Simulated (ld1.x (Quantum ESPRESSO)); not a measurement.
# A PAW potential for Ge, from input to tests

Task: generate the file, and judge it by its errors in other configurations, its logarithmic derivatives, its ghosts and its cutoff.

Method: ld1.x (Quantum ESPRESSO) 7.5, LDA (PZ), scalar-relativistic.

## Step 1: The atom and the settings

The settings as typed:

| Property | Result |
| --- | --- |
| element | germanium (Ge, Z = 32) |
| type | PAW |
| frozen core | [Ar] |
| valence charge | 14 |
| reference configuration | 3d10 4s1.75 4p2.25 |
| partial waves | 4s (bound): rcut 1.20, rcutus 1.55 bohr; 4s channel at -0.2 Ry: rcut 1.20, rcutus 1.55 bohr; 4p (bound): rcut 1.15, rcutus 1.55 bohr; 4p channel at 0.25 Ry: rcut 1.15, rcutus 1.55 bohr; 3d (bound): rcut 0.55, rcutus 0.70 bohr; 3d channel at -0.3 Ry: rcut 0.55, rcutus 0.70 bohr |
| local potential | all-electron potential smoothed inside 0.65 bohr (lloc = -1) |
| core correction | Bessel-smoothed model core, default radius (core density twice the valence density) |
| augmentation charge | BESSEL, radius 0.55 bohr |

The nodes and maxima of the atom's own shells, from an earlier all-electron run, set the scale for the radii.

All-electron outer shells of the reference configuration (LDA (PZ), scalar-relativistic, ld1.x):

```json
{"shell": "3s", "level (eV)": "-168.19", "outermost node (bohr)": "0.26", "outermost maximum (bohr)": "0.54"}
{"shell": "3p", "level (eV)": "-115.83", "outermost node (bohr)": "0.23", "outermost maximum (bohr)": "0.54"}
{"shell": "3d", "level (eV)": "-30.00", "outermost node (bohr)": "–", "outermost maximum (bohr)": "0.50"}
{"shell": "4s", "level (eV)": "-12.20", "outermost node (bohr)": "0.77", "outermost maximum (bohr)": "1.73"}
{"shell": "4p", "level (eV)": "-4.23", "outermost node (bohr)": "0.82", "outermost maximum (bohr)": "2.19"}
```

## Step 2: Generating the potential

Input file Ge.in:

```
 &input
   title='Ge', zed=32., rel=1, dft='PZ', iswitch=3,
   config='[Ar] 3d10 4s1.75 4p2.25',
   nld=3, rlderiv=1.70, eminld=-4.0, emaxld=5.0, deld=0.02
 /
 &inputp
   pseudotype=3, lpaw=.true., tm=.true., lloc=-1, rcloc=0.65,
   nlcc=.true., new_core_ps=.true.,
   which_augfun='BESSEL', rmatch_augfun=0.55,
   file_pseudopw='Ge.UPF', file_wfcaegen='ae.wfc', file_wfcncgen='nc.wfc', file_beta='beta', file_chi='chi', file_wfcusgen='us.wfc'
 /
6
4S  1  0   1.75   0.00  1.20  1.55  0.0
4S  1  0   0.00  -0.20  1.20  1.55  0.0
4P  2  1   2.25   0.00  1.15  1.55  0.0
4P  2  1   0.00   0.25  1.15  1.55  0.0
3D  3  2  10.00   0.00  0.55  0.70  0.0
3D  3  2   0.00  -0.30  0.55  0.70  0.0
 &test
   configts(1)='3d10 4s1.75 4p2.25'
 /
```

Launch:

```sh
ld1.x < Ge.in > Ge.out
```

The output, Ge.out (without the banner and most projector matrices):

```text
     Program LD1 v.7.5
     --------------------------- All-electron run ----------------------------

     Ge
     scalar relativistic calculation

     atomic number is 32.00
     dft =PZ   lsd =0 sic =0 latt =0  beta=0.20 tr2=1.0E-14
     Exchange-correlation= PZ
                           (   1   1   0   0   0   0   0)
     mesh =1207 r(mesh) = 100.41023 a.u. xmin = -7.00 dx = 0.01250
     1 Ry =  13.60569312 eV, c = 137.03599908

     n l     nl                  e(Ry)          e(Ha)          e(eV)
     1 0     1S 1( 2.00)      -804.1950      -402.0975    -10941.6309
     2 0     2S 1( 2.00)      -100.6856       -50.3428     -1369.8973
     2 1     2P 1( 6.00)       -88.0885       -44.0443     -1198.5057
     3 0     3S 1( 2.00)       -12.3618        -6.1809      -168.1903
     3 1     3P 1( 6.00)        -8.5137        -4.2569      -115.8352
     3 2     3D 1(10.00)        -2.2048        -1.1024       -29.9974
     4 0     4S 1( 1.75)        -0.8968        -0.4484       -12.2017
     4 1     4P 1( 2.25)        -0.3108        -0.1554        -4.2292

     final scf error:  6.2E-15 reached in  31 iterations

     Etot =   -4191.646680 Ry,   -2095.823340 Ha,  -57030.258405 eV

     Ekin =    4265.972568 Ry,    2132.986284 Ha,   58041.513625 eV
     Encl =  -10107.517878 Ry,   -5053.758939 Ha, -137519.786489 eV
     Eh   =    1802.892971 Ry,     901.446485 Ha,   24529.608493 eV
     Exc  =    -152.994340 Ry,     -76.497170 Ha,   -2081.594034 eV

     normalization and overlap integrals

     s(1S/1S) =  1.000000  <r> =   0.0471  <r2> =    0.0030  r(max) =   0.0309
     s(2S/2S) =  1.000000  <r> =   0.2104  <r2> =    0.0522  r(max) =   0.1754
     s(2P/2P) =  1.000000  <r> =   0.1839  <r2> =    0.0414  r(max) =   0.1418
     s(3S/3S) =  1.000000  <r> =   0.6254  <r2> =    0.4515  r(max) =   0.5402
     s(3P/3P) =  1.000000  <r> =   0.6478  <r2> =    0.4945  r(max) =   0.5402
     s(3D/3D) =  1.000000  <r> =   0.7366  <r2> =    0.6970  r(max) =   0.5012
     s(4S/4S) =  1.000000  <r> =   2.0974  <r2> =    5.0919  r(max) =   1.7277
     s(4P/4P) =  1.000000  <r> =   2.8488  <r2> =    9.6823  r(max) =   2.1908

     ------------------------ End of All-electron run ------------------------

     --------------------- Generating PAW atomic setup --------------------

      Generating local potential from pseudized AE potential:
      Matching radius rcloc =   0.6500

      Local pseudo, rcloc= 0.644 Estimated cut-off energy=    59.13 Ry

      Computing core charge for nlcc:

       r > 0.29 : true rho core
      Core charge pseudized with two Bessel functions
      Integrated core pseudo-charge :  14.89
      Wfc-us  4S rcutus= 1.544  Estimated cut-off energy=    17.88 Ry
      Wfc-us  4S rcutus= 1.544  Estimated cut-off energy=    18.75 Ry
      Wfc-us  4P rcutus= 1.544  Estimated cut-off energy=    29.42 Ry
      Wfc-us  4P rcutus= 1.544  Estimated cut-off energy=    30.04 Ry
      Wfc-us  3D rcutus= 0.694  Estimated cut-off energy=   235.64 Ry
      Wfc-us  3D rcutus= 0.694  Estimated cut-off energy=   242.43 Ry

     Required augmentation: BESSEL   radius:    0.550000
     Suggested rho cutoff for augmentation: 323.59 Ry

     Estimated PAW energy = -309.234207 Ryd

     The PAW screened D coefficients
     1.14169     1.20457     0.00000     0.00000     0.00000     0.00000
     1.20457     1.27092     0.00000     0.00000     0.00000     0.00000
     0.00000     0.00000     0.26877     0.43489     0.00000     0.00000
     0.00000     0.00000     0.43489     0.70258     0.00000     0.00000
     0.00000     0.00000     0.00000     0.00000    -3.22659    -2.20467
     0.00000     0.00000     0.00000     0.00000    -2.20467    -1.49886

     The PAW descreened D coefficients (US)
    -0.31831    -0.44365     0.00000     0.00000     0.00000     0.00000
    -0.44365    -0.57341     0.00000     0.00000     0.00000     0.00000
     0.00000     0.00000     0.68400     0.95608     0.00000     0.00000
     0.00000     0.00000     0.95608     1.32250     0.00000     0.00000
     0.00000     0.00000     0.00000     0.00000     4.04389     3.08637
     0.00000     0.00000     0.00000     0.00000     3.08637     2.34480

     ------------------- End of pseudopotential generation -------------------

     [... the all-electron block is printed once more ...]


     Computing logarithmic derivative in   1.69559
     Computing logarithmic derivative in   1.69559
     Computing the partial wave expansion
     R is outside the sphere for l=    0 j= 0.00
     R is outside the sphere for l=    0 j= 0.00
     R is outside the sphere for l=    1 j= 0.00
     R is outside the sphere for l=    1 j= 0.00
     R is outside the sphere for l=    2 j= 0.00
     R is outside the sphere for l=    2 j= 0.00

     ---------------------- Testing the pseudopotential ----------------------

     Ge
     scalar relativistic calculation

     atomic number is 32.00   valence charge is 14.00
     dft = SLA  PZ   NOGX NOGC   lsd =0 sic =0 latt =0  beta=0.20 tr2=1.0E-14
     mesh =1207 r(mesh) = 100.41023 xmin = -7.00 dx = 0.01250

     n l     nl             e AE (Ry)        e PS (Ry)    De AE-PS (Ry)
     3 2     3D   1(10.00)       -2.20477       -2.20483        0.00006
     1 0     4S   1( 1.75)       -0.89681       -0.89682        0.00001
     2 1     4P   1( 2.25)       -0.31084       -0.31084       -0.00000

     eps = 6.0E-16  iter =  6

     Etot =   -4191.646680 Ry,   -2095.823340 Ha,  -57030.258405 eV
     Etotps =  -309.234417 Ry,    -154.617209 Ha,   -4207.348584 eV

     Ekin =     314.743630 Ry,     157.371815 Ha,    4282.305239 eV
     Encl =    -641.368041 Ry,    -320.684020 Ha,   -8726.256739 eV
     Ehrt =     170.384235 Ry,      85.192117 Ha,    2318.195611 eV
     Ecxc =    -152.994241 Ry,     -76.497121 Ha,   -2081.592696 eV
     (Ecc =     -63.062087 Ry,     -31.531043 Ha,    -858.003400 eV)

     ---------------------- End of pseudopotential test ----------------------
```

It took 3.4 s on 1 thread, shared host. This counts the later configuration tests of the new file too.

Partial waves on a coarse radial grid (AE all-electron, PS pseudo):

```
r (bohr)    4s AE   4s PS
   0.078   0.0799  0.0153
   0.155   0.2125  0.0316
   0.232   0.0514  0.0503
   0.310  -0.1654  0.0727
   0.388  -0.3088  0.0994
   0.465  -0.3539  0.1305
   0.542  -0.3201  0.1665
   0.620  -0.2328  0.2081
   0.698  -0.1163  0.2543
   0.775   0.0099  0.3039
   0.852   0.1358  0.3564
   0.930   0.2557  0.4114
   1.008   0.3638  0.4669
   1.085   0.4570  0.5206
   1.162   0.5362  0.5719
   1.240   0.6024  0.6197
   1.318   0.6554  0.6622
   1.395   0.6959  0.6977
   1.472   0.7256  0.7258
   1.550   0.7462  0.7462
   1.628   0.7583  0.7583
   1.705   0.7632  0.7632
   1.782   0.7619  0.7619
   1.860   0.7554  0.7554
   1.938   0.7445  0.7445
   2.015   0.7303  0.7303
```

(Continued in part 2 of 2.)
